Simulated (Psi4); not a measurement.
# B3LYP/cc-pVDZ run of BGeH3Cl2 (SMILES Cl[B](Cl)[GeH3])

What is the vertical ionisation energy of BGeH3Cl2 at B3LYP/cc-pVDZ? 

The calculation is run with Psi4 1.11.

4 further runs of the same task are left out: 4 set aside as unsound or not needed. Runs told in other sessions of the task aren't counted.

## 1. The molecule

BGeH3Cl2: 7 atoms, total charge 0, spin state singlet. As SMILES, `Cl[B](Cl)[GeH3]`. Geometry: relaxed at PBE0-D4/def2-TZVP.

Bond lengths: Cl1–B2 1.741 Å, B2–Cl3 1.743 Å, B2–Ge4 2.068 Å, Ge4–H5 1.538 Å, Ge4–H6 1.538 Å, Ge4–H7 1.535 Å. Angles: Cl1–B2–Cl3 118.5°, Cl1–B2–Ge4 121.7°, Cl3–B2–Ge4 119.8°, B2–Ge4–H5 109.4°, B2–Ge4–H6 109.3°, B2–Ge4–H7 111.8°, H5–Ge4–H6 107.9°, H5–Ge4–H7 109.2°, H6–Ge4–H7 109.2°.

## 2. The energy at B3LYP/cc-pVDZ

The input, bcl2geh3.in:

```
memory 1600 MB

molecule geom {
  Cl     1.749500    -1.428200     1.208700
  B      0.206400    -1.021900     0.511500
  Cl    -1.082400    -2.191800     0.604700
  Ge    -0.123100     0.798500    -0.412200
  H     -0.556200     0.560600    -1.868300
  H     -1.266100     1.534300     0.306700
  H      1.133300     1.680500    -0.396700
  units angstrom
  symmetry c1
}

set globals {
  basis cc-pVDZ
  reference rks
  puream true
  scf_type pk
  dft_radial_points 250
  dft_spherical_points 1202
}

energy("b3lyp")
print_variables()
```

Command:

```
$ psi4 bcl2geh3.in bcl2geh3.out -n 1
```

bcl2geh3.out:

```text
[...]
  Running in c1 symmetry.
[...]
  Nuclear repulsion =  367.128455884468622
[...]
  Multiplicity = 1
[...]
  Nalpha       = 37
  Nbeta        = 37
[...]
    Number of basis functions: 92
[...]
   @RKS iter   1: -3023.33652388453902   -2.56252e+00   1.33068e-02 ADIIS/DIIS
[...]
   @RKS iter   8: -3024.17709108451390   -2.53081e-08   3.34277e-07 DIIS
[...]
    Orbital Energies [Eh]
    ---------------------
    Doubly Occupied:
       1A   -398.779126     2A   -101.560810     3A   -101.560400
       4A    -49.822640     5A    -44.344285     6A    -44.344221
       7A    -44.344145     8A     -9.480698     9A     -9.480315
      10A     -7.240378    11A     -7.240000    12A     -7.235937
      13A     -7.235473    14A     -7.233394    15A     -7.233095
      16A     -6.864964    17A     -6.236224    18A     -4.406938
      19A     -4.406796    20A     -4.406353    21A     -1.225802
      22A     -1.225703    23A     -1.224609    24A     -1.222976
      25A     -1.222971    26A     -0.877785    27A     -0.841993
      28A     -0.576853    29A     -0.505052    30A     -0.439368
      31A     -0.397249    32A     -0.391991    33A     -0.349059
      34A     -0.345597    35A     -0.342389    36A     -0.323218
[...]
  @RKS Final Energy: -3024.17709108451390
   => Energetics <=
    Nuclear Repulsion Energy =            367.1284558844686217
    One-Electron Energy =               -4932.0536430273314181
    Two-Electron Energy =                1654.0603036798104313
    DFT Exchange-Correlation Energy =    -113.3122076214618374
    Empirical Dispersion Energy =           0.0000000000000000
    VV10 Nonlocal Energy =                  0.0000000000000000
    Total Energy =                      -3024.1770910845139042
[...]
 Multipole Moments:
 ------------------------------------------------------------------------------------
     Multipole            Electronic (a.u.)      Nuclear  (a.u.)        Total (a.u.)
 ------------------------------------------------------------------------------------
 L = 1.  Multiply by 2.5417464519 to convert [e a0] to [Debye]
 Dipole X            :         -0.6421797            0.6361425           -0.0060372
 Dipole Y            :          4.1862217           -4.0974891            0.0887326
 Dipole Z            :         -2.0887418            2.0468366           -0.0419052
 Magnitude           :                                                    0.0983157
[...]
```

Wall time 1.8 min (1 thread of Intel Xeon at 2.60GHz (Ice Lake), shared host); peak memory 1.3 GiB.

## 3. The doublet cation at the same level

The input, calc.inp:

```
memory 1.6 GB

molecule {
  1 2
  Cl     1.749500    -1.428200     1.208700
  B      0.206400    -1.021900     0.511500
  Cl    -1.082400    -2.191800     0.604700
  Ge    -0.123100     0.798500    -0.412200
  H     -0.556200     0.560600    -1.868300
  H     -1.266100     1.534300     0.306700
  H      1.133300     1.680500    -0.396700
  symmetry c1
}

set {
  basis                cc-pVDZ
  reference            uks
  puream               true
  scf_type             pk
  dft_radial_points    250
  dft_spherical_points 1202
  maxiter              100
}

energy_value, wavefunction = energy('b3lyp', return_wfn=True)
```

Command:

```
$ psi4 calc.inp calc.out -n 1
```

calc.out:

```text
[...]
  Running in c1 symmetry.
[...]
  Nuclear repulsion =  367.128455884468622
[...]
  Multiplicity = 2
[...]
  Nalpha       = 37
  Nbeta        = 36
[...]
    Number of basis functions: 92
[...]
   @UKS iter   1: -3022.92342140976189   -2.14942e+00   1.32410e-02 ADIIS/DIIS
[...]
   @UKS iter  11: -3023.80202887754967   -7.68418e-08   7.50655e-07 DIIS
[...]
   @S^2 Observed:                7.525268736E-01
[...]
    Orbital Energies [Eh]
    ---------------------
    Alpha Occupied:
       1A   -399.010946     2A   -101.800620     3A   -101.798809
       4A    -50.054159     5A    -44.577413     6A    -44.575093
       7A    -44.574991     8A     -9.718060     9A     -9.716339
      10A     -7.479550    11A     -7.477824    12A     -7.472297
      13A     -7.471608    14A     -7.470551    15A     -7.469862
      16A     -7.114293    17A     -6.468374    18A     -4.644154
      19A     -4.636245    20A     -4.635964    21A     -1.461894
      22A     -1.458531    23A     -1.458246    24A     -1.452000
      25A     -1.451983    26A     -1.107501    27A     -1.071958
      28A     -0.812504    29A     -0.725720    30A     -0.668260
      31A     -0.629182    32A     -0.609619    33A     -0.559171
      34A     -0.558974    35A     -0.550836    36A     -0.542065
[...]
  @UKS Final Energy: -3023.80202887754967
   => Energetics <=
    Nuclear Repulsion Energy =            367.1284558844686217
    One-Electron Energy =               -4915.0838682558860455
    Two-Electron Energy =                1637.1820402199309683
    DFT Exchange-Correlation Energy =    -113.0286567260636161
    Empirical Dispersion Energy =           0.0000000000000000
    VV10 Nonlocal Energy =                  0.0000000000000000
    Total Energy =                      -3023.8020288775496738
  UHF NO Occupations:
  HONO-2 :   35  A 1.9995666
  HONO-1 :   36  A 1.9994808
[...]
 Multipole Moments:
 ------------------------------------------------------------------------------------
     Multipole            Electronic (a.u.)      Nuclear  (a.u.)        Total (a.u.)
 ------------------------------------------------------------------------------------
 L = 1.  Multiply by 2.5417464519 to convert [e a0] to [Debye]
 Dipole X            :         -0.6273638            0.6361425            0.0087787
 Dipole Y            :          4.0428462           -4.0974891           -0.0546428
 Dipole Z            :         -2.0191119            2.0468366            0.0277247
 Magnitude           :                                                    0.0618996
[...]
```

It took 3 min on 1 thread of Intel Xeon at 2.60GHz (Ice Lake), shared host; peak memory 1.3 GiB.

## 4. What came out

At B3LYP/cc-pVDZ:

| quantity | value |
| --- | --- |
| singlet BGeH3Cl2: total energy | -3024.17709 Eh |
| singlet BGeH3Cl2: dipole moment | 0.25 D |
| singlet BGeH3Cl2: HOMO energy | -7.96 eV |
| singlet BGeH3Cl2: LUMO energy | -2.08 eV |
| singlet BGeH3Cl2: HOMO–LUMO gap | 5.88 eV |
| doublet cation: total energy | -3023.80203 Eh |
| doublet cation: HOMO energy (highest over α and β) | -14.36 eV |
| doublet cation: LUMO energy (lowest over α and β) | -12.44 eV |
| doublet cation: ⟨S²⟩ | 0.753 |
| vertical ionisation energy (to the doublet cation) | 10.206 eV |

The vertical ionisation energy comes to 10.21 eV (985 kJ/mol). The negative HOMO energy of the first species, 7.96 eV, lies 2.24 eV below that difference.
